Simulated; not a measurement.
# RuRh: a trial structure relaxed, part 2 of 2

The task: take a trial cell of RuRh to zero force and stress.

DFT PBE, scalar-relativistic, plane waves, PAW. Earlier steps stand in the parts before.

## (5) Full relaxation

The end of the coarse run is made exact in the group found at a tolerance of 0.06 Å and reduced to its primitive cell.

input.yaml reads:

```yaml
crystal:
  lattice:
    - [0.0, 2.527225699, 2.527225699]
    - [2.527225699, 0.0, 2.527225699]
    - [2.527225699, 2.527225699, 0.0]
  atoms:
    - { symbol: Ru, position: [0.0, 0.0, 0.0], spin: 0.92 }
    - { symbol: Rh, position: [0.5, 0.5, 0.5], spin: 0.44 }
basis:
  ecutwfc: 420
kpoints:
  mp_grid: { grid: [18, 18, 18] }
hamiltonian:
  xc: pbe
scf:
  occupations: { method: gaussian, width: 0.1 }
output:
  forces: true
  stress: true
  eigenvalues: true
  populations: true
  write_density: true
  write_potential: true
  elf: true
  volumetric_format: npy
magnetization:
  spin_polarized: true
relax:
  adjacent_minimum: "off"
  f_tol: 0.01
  max_steps: 80
  cell: { stress_tol: 0.05 }
```

The run is started by

```
dft run input.yaml --threads 1 --pin off --max-ram 2560MiB --backend cpu --events-out ev --progress --plain --runs-dir out
```

Output:

```text
Warning: RAYON_NUM_THREADS=1 ignored (pool sized by the plan → 1); use --threads N
Engine: dft, x86_64-unknown-linux-gnu
Pseudopotentials: kind: paw
Pseudopotential: Ru, paw, valence charge 16, recommended cutoff 420 eV (normal), Ru.paw
Pseudopotential: Rh, paw, valence charge 17, recommended cutoff 420 eV (normal), Rh.paw
Functional definition: PBE
  parameter kappa = 0.804
  parameter beta = 0.06672455060314922
  exchange = pbe_x(kappa = kappa, mu = beta*pi^2/3)
  correlation = pbe_c(beta = beta)
Crystal: 2 atoms, lattice volume = 32.282 Å³
Basis set: ecut = 420 eV, 609 PW (Γ), exchange–correlation on 48×48×48 points (8 copies of the dense FFT grid, shifted against one another)
Bands: 22, of which v1, the nominal top of the filled ones, is band 17 counted from 1 (16 counted from 0)
Symmetry: 48 space group operations
Space group: Fm-3m (ITA 225), of the structure as read, at distance tolerance 3.2e-5 Å
Magnetic group: BNS 225.116 (UNI 1618), of the structure as read, at distance tolerance 3.2e-5 Å
k-points: 195 of 5832
Non-local potential: Ru, projectors of the file, l = 0: 3, l = 1: 2, l = 2: 2, l = 3: 1
Non-local potential: Rh, projectors of the file, l = 0: 3, l = 1: 2, l = 2: 2, l = 3: 1
PAW form: soft (Blöchl's): semilocal exchange-correlation on the pseudo side does not see the compensation charge
PAW one-centre angular grid: Ru, 590 points (default); XC on 64 Gauss nodes
PAW one-centre angular grid: Rh, 590 points (default); XC on 64 Gauss nodes
Initial density: superposition of atomic densities (chi_scale 0.1, normalization cell)
Starting moments: Σ|m| = 1.36 μB on 2 of 2 sites
Initial wavefunctions: pseudopotential atomic-orbital guess
Functional: x = pbe(κ = 0.804, μ = 0.2195149727645171), c = pbe(β = 0.06672455060314922)
SCF iter   1: F=—  HF=-12280.688274 eV  |F-HF|=—  |Δ(HF+E_count)|=         —  Δρ=4.30e-2 (↑4.30e-2 ↓4.09e-2)  dr2=2.27e0  dr2_m=2.04e-2  M=1.098 μB ∫|m|=1.099 μB  β_m=0.30  ethr=3.10e-3  ⟨swp⟩=4.7  Hψ=32845  notcnv=0
Mixer restart at iter 1: flushing history
preconditioner: auto → Kerker (q_TF=auto, 2.738 Å⁻¹)  [metal: Δε(μ)=0.004 eV  Ē_g=7.627 eV  σ=0.100 eV  W_gap=0.02  n_scr=14 (ndim 8)  ℏωp=26.9 eV  f_vac=0.000  D(μ)=3.24/eV (n_scr^D=50)]
spin=Collinear: Kerker preconditioning applied to the charge; magnetization (m = ρ↑ − ρ↓) channel mixes plain (no charge-response kernel on spin).
SCF iter   2: F=—  HF=-12279.865369 eV  |F-HF|=—  |Δ(HF+E_count)|=   8.23e-1  Δρ=2.74e-2 (↑2.74e-2 ↓2.59e-2)  dr2=9.15e-1  dr2_m=1.13e-2  M=1.071 μB ∫|m|=1.074 μB  β_m=0.54  ethr=3.10e-3  ⟨swp⟩=2.0  Hψ=13372  notcnv=0  defer=318
SCF iter   3: F=—  HF=-12279.482079 eV  |F-HF|=—  |Δ(HF+E_count)|=   3.83e-1  Δρ=5.71e-3 (↑5.71e-3 ↓5.70e-3)  dr2=1.40e-2  dr2_m=1.59e-3  M=0.973 μB ∫|m|=0.984 μB  β_m=0.77  ethr=2.77e-3  ⟨swp⟩=2.0  Hψ=13594  notcnv=0  defer=341
SCF iter   4: F=—  HF=-12279.511561 eV  |F-HF|=—  |Δ(HF+E_count)|=         —  Δρ=1.14e-2 (↑1.14e-2 ↓1.10e-2)  dr2=8.33e-4  dr2_m=3.72e-2  M=0.589 μB ∫|m|=0.606 μB  β_m=0.77  ethr=4.23e-5  ⟨swp⟩=2.2  Hψ=15890  notcnv=0  defer=319
Mixer restart at iter 4: flushing history
SCF iter   5: F=—  HF=-12279.509914 eV  |F-HF|=—  |Δ(HF+E_count)|=   1.65e-3  Δρ=7.28e-3 (↑6.98e-3 ↓7.28e-3)  dr2=2.07e-4  dr2_m=1.50e-2  M=0.451 μB ∫|m|=0.465 μB  β_m=0.69  ethr=2.52e-6  ⟨swp⟩=2.0  Hψ=14647  notcnv=0  defer=319
SCF iter   6: F=—  HF=-12279.510397 eV  |F-HF|=—  |Δ(HF+E_count)|=   4.83e-4  Δρ=3.11e-3 (↑3.11e-3 ↓2.97e-3)  dr2=3.93e-5  dr2_m=2.73e-3  M=0.237 μB ∫|m|=0.245 μB  β_m=0.90  ethr=6.29e-7  ⟨swp⟩=3.2  Hψ=18316  notcnv=0  defer=325
SCF iter   7: F=—  HF=-12279.510670 eV  |F-HF|=—  |Δ(HF+E_count)|=   2.73e-4  Δρ=1.01e-3 (↑1.01e-3 ↓9.10e-4)  dr2=9.24e-5  dr2_m=2.57e-4  M=0.078 μB ∫|m|=0.080 μB  β_m=0.95  ethr=1.19e-7  ⟨swp⟩=3.0  Hψ=21137  notcnv=0  defer=325
SCF iter   8: F=—  HF=-12279.510747 eV  |F-HF|=—  |Δ(HF+E_count)|=   7.78e-5  Δρ=4.65e-4 (↑4.65e-4 ↓3.94e-4)  dr2=2.19e-5  dr2_m=5.04e-5  M=0.034 μB ∫|m|=0.035 μB  β_m=0.97  ethr=1.19e-7  ⟨swp⟩=2.0  Hψ=14820  notcnv=0  defer=325
SCF iter   9: F=—  HF=-12279.510745 eV  |F-HF|=—  |Δ(HF+E_count)|=   2.88e-6  Δρ=5.00e-5 (↑5.00e-5 ↓4.26e-5)  dr2=2.08e-6  dr2_m=5.53e-8  M=0.001 μB ∫|m|=0.001 μB  β_m=0.99  ethr=6.64e-8  ⟨swp⟩=2.0  Hψ=14899  notcnv=0  defer=325
SCF iter  10: F=—  HF=-12279.510748 eV  |F-HF|=—  |Δ(HF+E_count)|=   3.47e-6  Δρ=2.28e-5 (↑2.28e-5 ↓2.07e-5)  dr2=7.90e-7  dr2_m=1.98e-8  M=-0.001 μB ∫|m|=0.001 μB  β_m=0.99  ethr=6.31e-9  ⟨swp⟩=2.4  Hψ=15069  notcnv=0  defer=325
SCF iter  11: F=—  HF=-12279.510748 eV  |F-HF|=—  |Δ(HF+E_count)|=   1.94e-7  Δρ=1.61e-5 (↑1.61e-5 ↓1.50e-5)  dr2=1.45e-8  dr2_m=6.79e-8  M=-0.001 μB ∫|m|=0.001 μB  β_m=1.00  ethr=2.40e-9  ⟨swp⟩=2.0  Hψ=11786  notcnv=0  defer=325
SCF iter  12: F=—  HF=-12279.510748 eV  |F-HF|=—  |Δ(HF+E_count)|=   1.35e-8  Δρ=2.16e-6 (↑2.16e-6 ↓2.01e-6)  dr2=6.48e-10  dr2_m=1.09e-9  M=-0.000 μB ∫|m|=0.000 μB  β_m=1.00  ethr=4.38e-11  ⟨swp⟩=2.0  Hψ=14965  notcnv=0  defer=325
SCF iter  13: F=—  HF=-12279.510748 eV  |F-HF|=—  |Δ(HF+E_count)|=  5.71e-10  Δρ=3.27e-7 (↑3.22e-7 ↓3.27e-7)  dr2=1.84e-10  dr2_m=1.44e-12  M=-0.000 μB ∫|m|=0.000 μB  β_m=1.00  ethr=1.96e-12  ⟨swp⟩=2.0  Hψ=14804  notcnv=0  defer=325
SCF iter  14: F=-12279.510748 eV  HF=-12279.510748 eV  |F-HF|=7.28e-11  |Δ(HF+E_count)|=    0.00e0  Δρ=1.94e-7 (↑1.94e-7 ↓1.85e-7)  dr2=7.94e-11  dr2_m=2.51e-13  M=-0.000 μB ∫|m|=0.000 μB  ethr=1.00e-12  ⟨swp⟩=6.7  Hψ=42597  notcnv=0
WARN: the starting moments were not kept: the SCF closed with an absolute magnetisation of 7.5e-6 μB, where they sum to 1.36 μB in size (2 sites). That is at most 0.1 of that sum. Measured as dr2_m measures the in/out step, that magnetisation stands 1.7e-11 eV from none, at or under the dr2_threshold of 1.0e-7 eV: it is no larger than a step whose dr2_m would equal this threshold. The system may hold no moment; this SCF shows only that its start led to no more than that. To try another start: raise the starting moments (crystal.atoms[].spin, magnetization.per_species, magnetization.initial_magnetization, or on a non-collinear deck that types none of these the spinor_matrix: blocks that start its atoms; where the total moment is fixed, keep their sum and leave initial_magnetization as it is; typed ones take the place of any that the run laid by itself, positive ones on a crystal's lanthanoids without a Hubbard term where scf.initial_density.shell_occupations: [] is typed) or, if the notice of its spin-set hold's release reads "site moments contracting" or "site moments show no strong build", lengthen the hold (scf.mixing.spin_hold: { on: { confirm: 4 } }). Each may lead to a state that holds a moment. A second SCF, from the converged charge density, with the starting moments and any scf.initial_density.shell_occupations laid on it anew, would have followed, and was not run: the deck does not ask for one (magnetization.retry_lost_moments is false, the default). To let it run, set magnetization.retry_lost_moments: true and run the deck again, where that key's refused combinations let it; where memory then withholds it, that run's warning says so.
SCF 1 converged in 14 iterations: F = -12279.510748 eV  dr2 = 7.94e-11
relax step   1: F+E_penalty+E_count = -12279.51074829 eV  Δ(F+E_penalty+E_count) = +0.000e0 eV  max|allowed force component| = 5.759e-29 eV/Å  Δτ_max = 0.0000 Å  P = -0.536 GPa  Ω = 32.282 Å³  (14 SCF iters, dr2 threshold 1.00e-7 eV, accepted)
[... 18 lines left out ...]
relax step   2: F+E_penalty+E_count = -12279.51091539 eV  Δ(F+E_penalty+E_count) = -1.671e-4 eV  max|allowed force component| = 2.643e-29 eV/Å  Δτ_max = 0.0000 Å  P = +0.312 GPa  Ω = 32.146 Å³  energy of the carried Pulay correction = +7.020e-5 eV  (10 SCF iters, dr2 threshold 2.00e-7 eV, accepted)
[... 16 lines left out ...]
relax step   3: F+E_penalty+E_count = -12279.51093786 eV  Δ(F+E_penalty+E_count) = -2.247e-5 eV  max|allowed force component| = 6.929e-29 eV/Å  Δτ_max = 0.0000 Å  P = -0.002 GPa  Ω = 32.196 Å³  energy of the carried Pulay correction = +4.441e-5 eV  (9 SCF iters, dr2 threshold 2.00e-7 eV, accepted)
[... 15 lines left out ...]
relax step   4: F+E_penalty+E_count = -12279.51088325 eV  Δ(F+E_penalty+E_count) = +5.461e-5 eV  max|allowed force component| = 2.932e-29 eV/Å  Δτ_max = 0.0000 Å  P = +0.001 GPa  Ω = 32.196 Å³  stress off target by 5.51e-4 GPa  SCF on the basis re-selected at this cell (its energy is not comparable with the rows above)  (10 SCF iters)
basis re-selected at this cell: Δ(F+E_penalty+E_count) = +5.461e-5 eV, ΔP = +0.003 GPa vs the last step (what re-selecting the basis moved, of the pressure what is left beyond the Pulay correction that the steps carried, after the strain that the cell walked since its last selection, with what the two solves' SCF thresholds leave and, on support functions, any second-order correction that the steps lacked; it is no measure of the basis error at this ecutwfc). This SCF's stress stands 5.51e-4 GPa from its target on what of the cell is left free (relax.cell.stress_tol is 5.00e-2 GPa) and its largest allowed force component is 2.93e-29 eV/Å (relax.f_tol is 1.00e-2 eV/Å): within both
SCF converged after 10 iterations
Magnetization: 0.0000 μB (16.5000 up, 16.5000 down)
Absolute magnetization: 0.0000 μB (∫|ρ↑−ρ↓|, with the PAW one-centre terms)
Spin contamination: 0.0000 ħ² per cell (⟨S²⟩ above its minimum at these occupations)
Per-site moments (μB) at R_I (Å): [(1.4218680662983375e-7, 1.0415504250014445), (7.351829386725222e-8, 1.0415504250014445)]
Free energy (F): -12279.510883 eV
Harris-Foulkes:  -12279.510883 eV  (|F-HF|=1.82e-12)
Internal energy: -12279.489292 eV  (E = F + TS)
E sigma→0 (E₀):  -12279.500088 eV
Entropy (-TS):   -0.021591 eV (-10.796 meV/atom)
Fermi energy:    18.839593 eV
--- Per-component energies (eV) ---
  E_band       = -263.793787
  E_kinetic    = 1087.974557
  E_local      = -3361.231093  (includes V_loc(G=0)·N_el)
  E_nonlocal   = 702.687059
  E_hartree    = 1158.794246
  E_xc         = -410.340918
  E_vxc        = -514.893593  (∫ρ·V_xc dr)
  E_paw        = -7049.656102  (= ΣΔE_a)
  E_vpaw       = -495.919901  (= ΣTr[D̂ρ^β])
  E_aug_tail   = 0.000697  (compensation charges beyond the density's cutoff)
  E_ewald      = -4407.717739
  E_smearing   = -0.021591  (= −TS)
  E_closure    = 0.000000  (closes the sum)
  Σ components = -12279.510883   (vs F -12279.510883, Δ=0.00e0)
--- Forces (eV/Å), atoms counted from 1 ---
  atom   1  Ru    -0.00000000     0.00000000     0.00000000
  atom   2  Rh     0.00000000    -0.00000000    -0.00000000
  max |Σ_I F_I| component: 5.50e-29 eV/Å
--- Stress (GPa, compression-positive) ---
        0.000551      -0.000000       0.000000
       -0.000000       0.000551      -0.000000
        0.000000      -0.000000       0.000551
  P = ⅓ Tr σ = 0.0006 GPa (0.006 kbar)
--- Band table (eV; the first three rows and the last of 390) ---
  k-point 0 ↑: bands = ["-59.8717", "-53.6695", "-27.7918", "-27.7918", "-27.7918", "-23.6529", "-23.6529", "-23.6529", "11.8832", "13.5897", "13.5897", "14.2344", "14.2344", "14.2344", "19.9661", "19.9661", "19.9661", "21.8270", "21.8270", "28.4711", "31.0462", "31.0462"]
  k-point 1 ↑: bands = ["-59.8716", "-53.6695", "-27.7920", "-27.7914", "-27.7914", "-23.6552", "-23.6542", "-23.6542", "11.9531", "13.6290", "13.6290", "14.2389", "14.2739", "14.2739", "19.9155", "19.9286", "19.9286", "21.7055", "21.7055", "28.5605", "30.6563", "31.1499"]
  k-point 2 ↑: bands = ["-59.8712", "-53.6696", "-27.7924", "-27.7903", "-27.7903", "-23.6619", "-23.6579", "-23.6579", "12.1599", "13.7463", "13.7463", "14.2545", "14.3913", "14.3913", "19.7700", "19.8160", "19.8160", "21.3639", "21.3639", "28.7328", "29.7577", "31.4310"]
  k-point 194 ↓: bands = ["-59.8666", "-53.6695", "-27.8368", "-27.8310", "-27.7843", "-23.7032", "-23.6577", "-23.6569", "14.1868", "14.6066", "14.7991", "14.8289", "16.5709", "17.3289", "17.8090", "18.3594", "18.8553", "19.2128", "21.7287", "22.5144", "25.2897", "25.5545"]
--- Relaxed structure (3 steps of the walk, 3 accepted, 1 SCFs on fresh bases) ---
  F+E_penalty+E_count = -12279.51088325 eV   max|allowed force component| = 2.932e-29 eV/Å   (the final SCF, on the basis selected at the relaxed cell)
  cell:  # Å, volume = 32.1958 Å³
    - [6.516158667524922e-33, 2.5249707272762287, 2.5249707272762287]
    - [2.5249707272762287, 1.8852876521713686e-33, 2.5249707272762287]
    - [2.5249707272762287, 2.5249707272762287, -2.4007423900423605e-33]
  atoms:
    - { symbol: Ru, position: [-4.713340835515922e-37, 4.7133408355303614e-37, 4.217199694846001e-37] }
    - { symbol: Rh, position: [0.5, 0.5, 0.5] }
--- Löwdin populations: 2 sites ---
  site symbol       q [e]    m [muB]
     0     Ru     15.9962     0.0000
     1     Rh     16.8719     0.0000
  spilling = 0.003996 (of n_electrons = 33.000000)
```

It took 2.6 min on 1 thread of AMD EPYC (Zen 3), shared host; peak memory 0.54 GiB.

Step by step:

| step | energy from step 1 (eV/cell) | largest force component (eV/Å) | pressure (GPa) | volume (Å³) |
| --- | --- | --- | --- | --- |
| 1 | 0.0000 | 0.0000 | -0.54 | 32.28 |
| 2 | -0.0002 | 0.0000 | 0.31 | 32.15 |
| 3 | -0.0002 | 0.0000 | 0.00 | 32.20 |
| 4 | -0.0001 | 0.0000 | 0.00 | 32.20 |

Step 1 is the start. Step 4 repeats the geometry before it on a plane-wave basis chosen anew for that cell, so its energy need not be comparable with the rows above.

Lengths and angles in the start's conventional setting:

|  | before | after | change |
| --- | --- | --- | --- |
| a (Å) | 5.054 | 5.050 | -0.1 % |
| b (Å) | 5.054 | 5.050 | -0.1 % |
| c (Å) | 5.054 | 5.050 | -0.1 % |
| volume (Å³/atom) | 16.14 | 16.10 | -0.3 % |
| shortest distance (Å) | 2.527 | 2.525 | -0.1 % |
| space group (0.01 Å) | Fm-3m | Fm-3m | same |

The run keeps the 48 symmetry operations of the start, so it could not have lowered the symmetry.

Site by site:

```csv
atom,Löwdin electrons
Ru1,16.00
Rh2,16.87
```

Axes a, b and c in the maps are those of this run's conventional cell (a, b, c = 5.050, 5.050, 5.050 Å).

Density in a lattice plane of the grid's cell (edges 5.05 and 5.05 Å, at 0.000 of the third edge), which holds Ru and Rh.

Ten even steps from '0' (0.18 e/Å³) to '9' (15.15 e/Å³):
```
654200000247874200000245
432100000123432100000123
110000000001110000000001
000000000000000000000000
000000000000000000000000
000000000000000000000000
110000000001110000000001
432100000123432100000123
874200000245654200000247
985210001246664210001258
874200000245654200000247
432100000123432100000123
110000000001110000000001
000000000000000000000000
000000000000000000000000
000000000000000000000000
110000000001110000000001
432100000123432100000123
654200000247874200000245
664210001258985210001246
```
Columns run along the first of these edges and rows up along the second, over one cell in 24 and 20 even steps from the bottom left corner. Atoms in the plane (fractional): Ru at (0.00, 0.00), Ru at (0.50, 0.50), Rh at (0.00, 0.50), Rh at (0.50, 0.00).

ELF in the same plane.

Ten even steps from '0' (0.15) to '9' (0.78):
```
468741113689998631114786
777521112478887421112577
654211111235553211111245
221111111112221111111112
111111111111111111111111
221111111112221111111112
553211111245654211111235
887421112577777521112478
998631114786468741113689
999742124773037742124799
998631114786468741113689
887421112577777521112478
553211111245654211111235
221111111112221111111112
111111111111111111111111
221111111112221111111112
654211111235553211111245
777521112478887421112577
468741113689998631114786
037742124799999742124773
```
Columns run along the first of these edges and rows up along the second, over one cell in 24 and 20 even steps from the bottom left corner. Atoms in the plane (fractional): Ru at (0.00, 0.00), Ru at (0.50, 0.50), Rh at (0.00, 0.50), Rh at (0.50, 0.00).

Both are smooth fields of the valence electrons: close to the nuclei they are not physical.

## (6) What came out

What follows sums up all 2 parts. Changes of volume or cell count from the first structure of part 1.

| quantity | value |
| --- | --- |
| symmetry at the end (tolerance 0.05 Å) | space group Fm-3m (No. 225) |
| conventional cell | a = 5.050 Å, b = 5.050 Å, c = 5.050 Å, α = 90.00°, β = 90.00°, γ = 90.00° |
| volume | 16.10 Å³/atom |
| energy over the elements | +1.04 eV/atom |
| gap on the mesh | none (metal) |

In words: The space group Fm-3m (No. 225) is kept, and the volume per atom grows by 8.9 % from the first guess. With a positive formation energy it can't be a ground state. No finished test with a distortion of lower symmetry is shown, so the end may be a saddle point. Other magnetic orders were not searched.
